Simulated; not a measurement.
# RbZnOs3: from a guess to a relaxed structure, part 3 of 4

The task: take a trial cell of RbZnOs3 to zero force and stress.

DFT PBE, scalar-relativistic, plane waves, PAW. Earlier steps stand in the parts before.

## (4) Spin check on a coarse mesh

Contents of input.yaml:

```yaml
crystal:
  lattice:
    - [2.8158706152, 0.0, 0.0]
    - [-1.4079353076, 2.4386154865, 0.0]
    - [0.0, 0.0, 12.6961423774]
  atoms:
    - { symbol: Rb, position: [0.3333333333, 0.6666666667, 0.2557158502] }
    - { symbol: Zn, position: [0.6666666667, 0.3333333333, 0.5075861438] }
    - { symbol: Os, position: [0.0, 0.0, 0.0140847392], spin: 1.0 }
    - { symbol: Os, position: [0.0, 0.0, 0.6834349719], spin: 1.0 }
    - { symbol: Os, position: [0.6666666667, 0.3333333333, 0.848290585], spin: 1.0 }
basis:
  ecutwfc: 420
kpoints:
  mp_grid: { grid: [6, 6, 2] }
hamiltonian:
  xc: pbe
scf:
  occupations: { method: gaussian, width: 0.1 }
  lower_state_search: "off"
output:
  forces: true
  stress: true
  eigenvalues: true
  populations: true
magnetization:
  spin_polarized: true
```

Started as:

```
> dft run input.yaml --threads 1 --pin off --max-ram 2560MiB --backend cpu --events-out ev --progress --plain --runs-dir out
```

The log of the run, cut to the lines that bear on the results:

```text
[...]
SCF converged after 22 iterations
Magnetization: 0.1207 μB (34.5603 up, 34.4397 down)
Absolute magnetization: 0.1254 μB (∫|ρ↑−ρ↓|, with the PAW one-centre terms)
Spin contamination: 0.0009 ħ² per cell (⟨S²⟩ above its minimum at these occupations)
[...]
        0.000000      -0.065624      -0.000000
       -0.000000      -0.000000      -0.055660
  P = ⅓ Tr σ = -0.0623 GPa (-0.623 kbar)
--- Band table (eV; the first three rows and the last of 28) ---
[...]
--- Löwdin populations: 5 sites ---
  site symbol       q [e]    m [muB]
     0     Rb      8.3967     0.0040
     1     Zn     11.2996     0.0004
     2     Os     16.0099     0.0416
     3     Os     16.0973    -0.0016
     4     Os     15.7833     0.0375
  spilling = 0.020481 (of n_electrons = 69.000000)
```

Run time: 28 s. Hardware: 1 thread of Arm Neoverse V1, shared host; peak memory 0.38 GiB.

Per atom:

```csv
atom,moment in the atom's sphere (μB),Löwdin electrons
Rb1,0.01,8.40
Zn2,0.00,11.30
Os3,0.03,16.01
Os4,0.00,16.10
Os5,0.03,15.78
```

The Löwdin counts miss 1.41 of the 69 electrons, which the atomic orbitals do not span, so they are no charges.

The same cell is solved with trial moments on Os. The largest site moment that stays is 0.03 μB and the cell's total 0.12 μB. The workflow keeps spin only above 0.25 μB on a site, so the next run goes without spin.

(Part 3 of 4 ends here.)
